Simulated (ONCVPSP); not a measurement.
# An ONCV potential for Cu, from input to tests

Do these settings give a usable potential? It is generated, then checked for transferability, scattering, ghosts and hardness.

The numbers are computed with ONCVPSP 4.0.1.1 (patched build) (LDA (Perdew-Wang 92), scalar-relativistic, spin-unpolarised reference atom).

## Step 1: Starting point

The settings as typed:

```json
{
  "element": "copper (Cu, Z = 29)",
  "type": "optimised norm-conserving Vanderbilt (ONCV)",
  "frozen core": "[Ne]",
  "valence charge": "19",
  "reference configuration": "3s2 3p6 3d9 (charge +2)",
  "partial waves": "3s: rc 1.15 bohr, ncon 3, nbas 6, qcut 9.8 1/bohr, 2 projectors, debl 2.7 Ha; 3p: rc 0.85 bohr, ncon 4, nbas 9, qcut 19.8 1/bohr, 2 projectors, debl 3.7 Ha; 3d: rc 0.85 bohr, ncon 4, nbas 9, qcut 14.7 1/bohr, 2 projectors, debl 2.2 Ha",
  "local potential": "polynomial inside 0.70 bohr (lpopt 5, dvloc0 0 Ha)",
  "core correction": "Teter function fitted to the true core (icmod 2), fcfact 0.5"
}
```

The outer shells as boxes (Hund's rule for the drawing; the calculation is spin-unpolarised):

```
[Ne] core
3s [↑↓]
3p [↑↓][↑↓][↑↓]
3d [↑↓][↑↓][↑↓][↑↓][↑ ]
```

## Step 2: Generation

The input, Cu.dat:

```
# ATOM AND REFERENCE CONFIGURATION
# atsym  z   nc   nv     iexc    psfile
  Cu 29.00    3    3  -001012      upf
#
#   n    l    f
    1    0    2.00
    2    0    2.00
    2    1    6.00
    3    0    2.00
    3    1    6.00
    3    2    9.00
#
# PSEUDOPOTENTIAL AND OPTIMIZATION
# lmax
    2
#
#   l,   rc,      ep,       ncon, nbas, qcut
    0    1.15    0.00    3    6    9.80
    1    0.85    0.00    4    9   19.80
    2    0.85    0.00    4    9   14.70
#
# LOCAL POTENTIAL
# lloc, lpopt,  rc(5),   dvloc0
    4    5    0.70    0.00
#
# VANDERBILT-KLEINMAN-BYLANDER PROJECTORs
# l, nproj, debl
    0    2    2.70
    1    2    3.70
    2    2    2.20
#
# MODEL CORE CHARGE
# icmod, fcfact, rcfact
    2    0.50    1.10
#
# LOG DERIVATIVE ANALYSIS
# epsh1, epsh2, depsh
   -7.00    5.00    0.04
#
# OUTPUT GRID
# rlmax, drl
    6.00    0.01
#
# TEST CONFIGURATIONS
# ncnf
    4
# nvcnf
#   n    l    f
    4
    3    0    2.00
    3    1    6.00
    3    2   10.00
    4    0    1.00
#
    3
    3    0    2.00
    3    1    6.00
    3    2   10.00
#
    3
    3    0    2.00
    3    1    6.00
    3    2    8.00
#
    3
    3    0    2.00
    3    1    6.00
    3    2    7.00
#
```

The run is started by

```bash
oncvpsp.x < Cu.dat > Cu.out
```

Output in Cu.out (without the consistency checks and plot data):

```text
ONCVPSP  (Optimized Norm-Conservinng Vanderbilt PSeudopotential)
scalar-relativistic version 4.0.1.1, modified

#   n    l    f        energy (Ha)
    1    0    2.00    -3.2556607E+02
    2    0    2.00    -3.9917286E+01
    2    1    6.00    -3.4626004E+01
    3    0    2.00    -5.1374196E+00
    3    1    6.00    -3.5857915E+00
    3    2    9.00    -1.1019525E+00

Reference configufation results
  iterations    24
  all-electron total energy (Ha)   -1.65115671D+03

Begin loop to  construct optimized pseudo wave functions
and semi-local pseudopoentials for all angular momenta

WARNING wellstate: negative energy specified for n= 4 l=  0
WARNING scattering state with energy  0.25000000
WARNING will be used for the first projector

   Wellstate for l =  0  n =  5
     eigenvalue =   0.2500
     asymptotic potential =   0.7500
     half-point radius =  3.1361

Calculating optimized projector #   1

 for l=   0

    Fraction of norm inside rc  0.933287
    Optimizing pswf for qcut=   9.79 a_B^-1,  ecut=  47.93 Ha
    Residual kinetic energy error=  1.08D-05 Ha

    Energy error per electron        Cutoff
         Ha          eV             Ha
         0.01000     0.27211       21.67
         0.00100     0.02721       33.69
         0.00010     0.00272       40.99
         0.00001     0.00027       49.72

Calculating optimized projector #   2

 for l=   0

    Fraction of norm inside rc  0.028962
    Optimizing pswf for qcut=   9.79 a_B^-1,  ecut=  47.93 Ha
    Residual kinetic energy error=  6.42D-06 Ha

    Energy error per electron        Cutoff
         Ha          eV             Ha
         0.01000     0.27211        9.62
         0.00100     0.02721       28.77
         0.00010     0.00272       38.81
         0.00001     0.00027       46.74

   Wellstate for l =  1  n =  5
     eigenvalue =   0.1142
     asymptotic potential =   0.6142
     half-point radius =  4.6756

Calculating optimized projector #   1

 for l=   1

    Fraction of norm inside rc  0.687368
    Optimizing pswf for qcut=  19.78 a_B^-1,  ecut= 195.66 Ha
    Residual kinetic energy error=  5.49D-09 Ha

    Energy error per electron        Cutoff
         Ha          eV             Ha
         0.01000     0.27211       60.40
         0.00100     0.02721       97.10
         0.00010     0.00272      121.74
         0.00001     0.00027      141.82

Calculating optimized projector #   2

 for l=   1

    Fraction of norm inside rc  0.018628
    Optimizing pswf for qcut=  19.78 a_B^-1,  ecut= 195.66 Ha
    Residual kinetic energy error=  1.72D-10 Ha

    Energy error per electron        Cutoff
         Ha          eV             Ha
         0.01000     0.27211       23.25
         0.00100     0.02721       35.86
         0.00010     0.00272       91.56
         0.00001     0.00027      117.92

   Wellstate for l =  2  n =  5
     eigenvalue =   1.0980
     asymptotic potential =   1.5980
     half-point radius =  3.4011

Calculating optimized projector #   1

 for l=   2

    Fraction of norm inside rc  0.541857
    Optimizing pswf for qcut=  14.68 a_B^-1,  ecut= 107.71 Ha
    Residual kinetic energy error=  5.07D-04 Ha

    Energy error per electron        Cutoff
         Ha          eV             Ha
         0.01000     0.27211       86.67
         0.00100     0.02721      102.35
         0.00010     0.00272      293.42
         0.00001     0.00027      442.08

Calculating optimized projector #   2

 for l=   2

    Fraction of norm inside rc  0.039731
    Optimizing pswf for qcut=  14.68 a_B^-1,  ecut= 107.71 Ha
    Residual kinetic energy error=  1.10D-04 Ha

    Energy error per electron        Cutoff
         Ha          eV             Ha
         0.01000     0.27211       73.14
         0.00100     0.02721       92.58
         0.00010     0.00272      109.05
         0.00001     0.00027      206.63

Construct Vanderbilt / Kleinmman-Bylander projectors

B matrix Hermiticity error, ll=   0
   1   2   -5.6204E-04

  Orthonormal projector coefficients  2.0755E+01  3.1886E+00

B matrix Hermiticity error, ll=   1
   1   2   -3.5916E-04

  Orthonormal projector coefficients  1.3563E+01  1.4873E+00

B matrix Hermiticity error, ll=   2
   1   2   -2.2362E-04

  Orthonormal projector coefficients -1.4563E+01 -5.0252E+00

Model core correction analysis
  based on d2Exc/dn_idn_j

d2excae - all-electron derivatives

   -4.148244D-02   -3.894531D-02   -3.016884D-02
   -3.894541D-02   -3.754169D-02   -2.964053D-02
   -3.016908D-02   -2.964068D-02   -2.786499D-02

d2excps - pseudofunction derivatives with no core correction

   -4.790798D-02   -4.125207D-02   -3.423401D-02
   -4.125240D-02   -4.014053D-02   -3.375145D-02
   -3.423437D-02   -3.375160D-02   -3.072817D-02

rms 2nd derivative error    3.854780E-03

amplitude prefactor, scale prefactor
   10.7244    1.1930

d2excps - pseudofunction derivatives with core correction

   -3.846976D-02   -3.749617D-02   -3.119580D-02
   -3.749613D-02   -3.805636D-02   -3.194422D-02
   -3.119591D-02   -3.194436D-02   -2.913814D-02

rms 2nd derivative error    1.760219E-03

Pseudoatom total energy -195.945735

Diagnostic tests using Vanderbilt-Kleinman-Bylander pseudopotentials
  1 or more projectors used as specified by nproj input data

   l    rcore       rmatch      e in        delta e   norm test  slope test

   0   1.1508592   1.1858018  -5.1374196   0.0000220   1.0002401   1.0002316
   0   1.1508592   1.1858018   0.2500000   0.0001343   1.0003592   1.0003592

   1   0.8533421   0.8792514  -3.5857915  -0.0000441   1.0002176   1.0002824
   1   0.8533421   0.8792514   0.1142085   0.0000666   1.0005305   1.0005305

   2   0.8533421   0.8792514  -1.1019525   0.0000073   1.0001599   1.0001496
   2   0.8533421   0.8792514   1.0980475  -0.0000247   1.0004248   1.0004248

 Testing for bound ghosts
   n   l    E NL Schr. Eq   E Basis Diag.   E Cutoff

   1   0       -5.137398       -5.137406     96.76

   2   1       -3.585836       -3.583854    542.33

   3   2       -1.101945       -1.068555    607.86

 Testing for highly-localized positive-energy ghosts
       l    <radius>/rc     E Basis Diag.   E Cutoff

Test configuration 0

   n   l     f        eae           eps        diff
   1   0  2.0000 -325.56606652
   2   0  2.0000  -39.91728589
   2   1  6.0000  -34.62600406
   3   0  2.0000   -5.13741963   -5.13739761    2.20D-05
   3   1  6.0000   -3.58579148   -3.58583560   -4.41D-05
   3   2  9.0000   -1.10195248   -1.10194514    7.34D-06

    Total energies and differences
      AE_ref= -1.65115671D+03  AE_tst= -1.65115671D+03  dif=  0.00D+00
      PS_ref= -1.95945735D+02  PS_tst= -1.95945735D+02  dif=  1.14D-13
      PSP excitation error= -1.14D-13

Test configuration 1

   n   l     f        eae           eps        diff
   1   0  2.0000 -324.61996195
   2   0  2.0000  -38.96871653
   2   1  6.0000  -33.67802090
   3   0  2.0000   -4.19494765   -4.19464585    3.02D-04
   3   1  6.0000   -2.64713068   -2.64709447    3.62D-05
   3   2 10.0000   -0.19566612   -0.19565016    1.60D-05
   4   0  1.0000   -0.17853985   -0.17855424   -1.44D-05

    Total energies and differences
      AE_ref= -1.65115671D+03  AE_tst= -1.65226354D+03  dif= -1.11D+00
      PS_ref= -1.95945735D+02  PS_tst= -1.97052603D+02  dif= -1.11D+00
      PSP excitation error=  3.79D-05

Test configuration 2

   n   l     f        eae           eps        diff
   1   0  2.0000 -324.93950587
   2   0  2.0000  -39.27851046
   2   1  6.0000  -33.98869132
   3   0  2.0000   -4.51415194   -4.51328364    8.68D-04
   3   1  6.0000   -2.96742625   -2.96700242    4.24D-04
   3   2 10.0000   -0.51474213   -0.51473931    2.82D-06

    Total energies and differences
      AE_ref= -1.65115671D+03  AE_tst= -1.65195377D+03  dif= -7.97D-01
      PS_ref= -1.95945735D+02  PS_tst= -1.96742866D+02  dif= -7.97D-01
      PSP excitation error=  6.46D-05

Test configuration 3

   n   l     f        eae           eps        diff
   1   0  2.0000 -326.33765681
   2   0  2.0000  -40.70874886
   2   1  6.0000  -35.41544802
   3   0  2.0000   -5.88589633   -5.88834866   -2.45D-03
   3   1  6.0000   -4.32660177   -4.32728064   -6.79D-04
   3   2  8.0000   -1.80999410   -1.80946642    5.28D-04

    Total energies and differences
      AE_ref= -1.65115671D+03  AE_tst= -1.64970991D+03  dif=  1.45D+00
      PS_ref= -1.95945735D+02  PS_tst= -1.94499030D+02  dif=  1.45D+00
      PSP excitation error=  9.15D-05

Test configuration 4

   n   l     f        eae           eps        diff
   1   0  2.0000 -327.23487989
   2   0  2.0000  -41.63205252
   2   1  6.0000  -36.33650004
   3   0  2.0000   -6.73339776   -6.73996933   -6.57D-03
   3   1  6.0000   -5.16457096   -5.16555512   -9.84D-04
   3   2  7.0000   -2.61863837   -2.61633259    2.31D-03

    Total energies and differences
      AE_ref= -1.65115671D+03  AE_tst= -1.64750354D+03  dif=  3.65D+00
      PS_ref= -1.95945735D+02  PS_tst= -1.92293765D+02  dif=  3.65D+00
      PSP excitation error=  1.19D-03
```

Run time: 6.6 s. Hardware: 1 thread of Intel Xeon Platinum 8259CL at 2.50GHz, shared host.

The projector energies used in the s channel were -5.137, 0.250 Ha; the program set a typed value aside.

Partial waves on a coarse radial grid (AE all-electron, PS pseudo):

```
r (bohr)   3d AE   3d PS    3p AE   3p PS
   0.057  0.0295  0.0066  -0.3897  0.0241
   0.115  0.1473  0.0502  -0.6548  0.0972
   0.172  0.3179  0.1512  -0.5417  0.2146
   0.230  0.5024  0.3136  -0.2065  0.3732
   0.288  0.6686  0.5164   0.1920  0.5586
   0.345  0.8010  0.7208   0.5517  0.7482
   0.402  0.8990  0.8950   0.8388  0.9248
   0.460  0.9659  1.0180   1.0461  1.0728
   0.518  1.0039  1.0800   1.1734  1.1763
   0.575  1.0187  1.0897   1.2341  1.2310
   0.632  1.0164  1.0644   1.2455  1.2428
   0.690  1.0010  1.0224   1.2200  1.2187
   0.747  0.9768  0.9819   1.1700  1.1695
   0.805  0.9459  0.9460   1.1029  1.1027
   0.862  0.9115  0.9113   1.0279  1.0277
   0.920  0.8740  0.8739   0.9472  0.9470
   0.977  0.8360  0.8358   0.8673  0.8671
   1.035  0.7968  0.7967   0.7878  0.7876
   1.092  0.7586  0.7585   0.7130  0.7129
   1.150  0.7204  0.7203   0.6414  0.6412
   1.208  0.6832  0.6831   0.5747  0.5746
   1.265  0.6477  0.6476   0.5144  0.5143
   1.322  0.6135  0.6134   0.4592  0.4591
   1.380  0.5800  0.5799   0.4081  0.4080
   1.438  0.5479  0.5478   0.3620  0.3619
   1.495  0.5177  0.5177   0.3211  0.3210
```

Densities times 4π (e/bohr³); a dash where the program caps the true core:

```
r (bohr)  pseudo valence  true core  model core
   0.057            18.2          –       834.8
   0.172           32.64          –       510.2
   0.288           66.45      226.7       178.3
   0.402           89.16      32.31        31.9
   0.518           80.12      4.007       1.704
   0.632           55.92     0.4975     0.00178
   0.747            34.9    0.06042    0.008771
   0.862           21.29   0.007311   0.0003889
   0.977           12.76  0.0008977   0.0002778
   1.092           7.624  0.0001115   6.928e-05
   1.208           4.582  1.364e-05   1.249e-05
   1.322           2.829  1.807e-06           0
   1.438           1.765  2.384e-07           0
```

## Step 3: The configuration tests of the same run

The tests as a table, with energies relative to 3s2 3p6 3d9.

```csv
valence configuration,charge,ΔE all-electron (eV),error AE − PS (meV)
3s2 3p6 3d10 4s1,0,-30.118,+1.0
3s2 3p6 3d10,+1,-21.689,+1.8
3s2 3p6 3d8,+3,39.369,+2.5
3s2 3p6 3d7,+4,99.408,+32
```

## Step 4: Logarithmic derivatives

Taken from the files of the generation run. The phase is arctan(r·R′/R) of the radial function R, unwrapped, with energies in Ha. A pole is an energy at which the radial function vanishes at the test radius. The pseudo phase is shifted by a multiple of π to meet the all-electron one at the reference energy. Levels narrower than the energy grid can be missing from the poles. The last column is the largest difference on the grid between −0.5 and +0.5 Ha.

| channel | radius (bohr) | reference (Ha) | poles AE | poles PS | window around the reference with phases within 0.05 rad (Ha) | largest difference near zero (rad) |
| --- | --- | --- | --- | --- | --- | --- |
| s | 1.16 | -5.14 | -4.23 | -4.23 | the whole range | 0.000 |
| p | 0.86 | -3.59 | 0.97 | 0.97 | the whole range | 0.000 |
| d | 0.86 | -1.10 | 2.56 | 2.56 | the whole range | 0.000 |

Phases (rad) along the scan:

```
E (Ha)    s AE    s PS    d AE    d PS
 -6.96   0.762   0.761   1.010   1.010
 -6.32   0.137   0.136   0.947   0.947
 -5.68  -0.890  -0.890   0.864   0.864
 -5.04  -1.350  -1.350   0.750   0.750
 -4.40  -1.538  -1.538   0.588   0.588
 -3.76  -1.643  -1.643   0.351   0.351
 -3.12  -1.718  -1.718   0.023   0.023
 -2.48  -1.782  -1.782  -0.364  -0.364
 -1.84  -1.845  -1.845  -0.716  -0.716
 -1.20  -1.915  -1.915  -0.979  -0.979
 -0.56  -2.001  -2.001  -1.162  -1.162
  0.08  -2.117  -2.116  -1.292  -1.292
  0.72  -2.285  -2.285  -1.388  -1.388
  1.36  -2.548  -2.549  -1.463  -1.463
  2.00  -2.950  -2.952  -1.524  -1.524
  2.64  -3.434  -3.438  -1.577  -1.577
  3.28  -3.829  -3.834  -1.624  -1.624
  3.92  -4.084  -4.090  -1.669  -1.669
  4.56  -4.245  -4.252  -1.712  -1.712
```

## Step 5: Plane-wave cutoff and ghosts

Read off the output, the cutoffs (Ha) at which the residual kinetic energy of the hardest occupied pseudo-wave falls to 1 and 0.1 mHa per electron: 102 Ha and 293 Ha.

The program's own ghost test: no bound ghost flagged; no localised positive-energy state flagged.

Cutoff (Ha) at which the first wave of each channel reaches a given error (Ha per electron):

```
  error     s      p      d
1.0e-02  21.7   60.4   86.7
3.2e-03  28.9   81.6   94.6
1.0e-03  33.7   97.1  102.3
3.2e-04  37.4  110.4  132.2
1.0e-04  41.0  121.7  293.4
3.2e-05  44.0  132.3  409.6
1.0e-05  49.7  141.8  442.1
```

## Step 6: What came out

```
                                                quantity                     value
  cutoffs for 1 and 0.1 mHa per electron, occupied waves         102 Ha and 293 Ha
                                            bound ghosts                none found
                                          GHOST(+) flags        none at low energy
                            largest test error (AE − PS)  +32 meV, for 3s2 3p6 3d7
largest phase difference near zero energy, channels read                 0.000 rad
 rms error of d²Exc/dn², without and with the model core         3.85 and 1.76 mHa
                 projector energies reset by the program       s: -5.137, 0.250 Ha
```

**Reading.** The worst unpolarised test, 3s2 3p6 3d7, is off by 32 meV on 99.4 eV; by total energies transferability rates as fair. That test lies far up in energy; among those under 40 eV, nearer to bonding, the largest error is 2.5 meV. By its cutoff, 102 Ha for the looser tolerance, it is very hard. The tighter tolerance needs 293 Ha, and converged work needs a cutoff nearer that. It is free of bound ghosts as far as tested. Near zero energy the phases of the channels with partial waves agree within 0.001 rad.
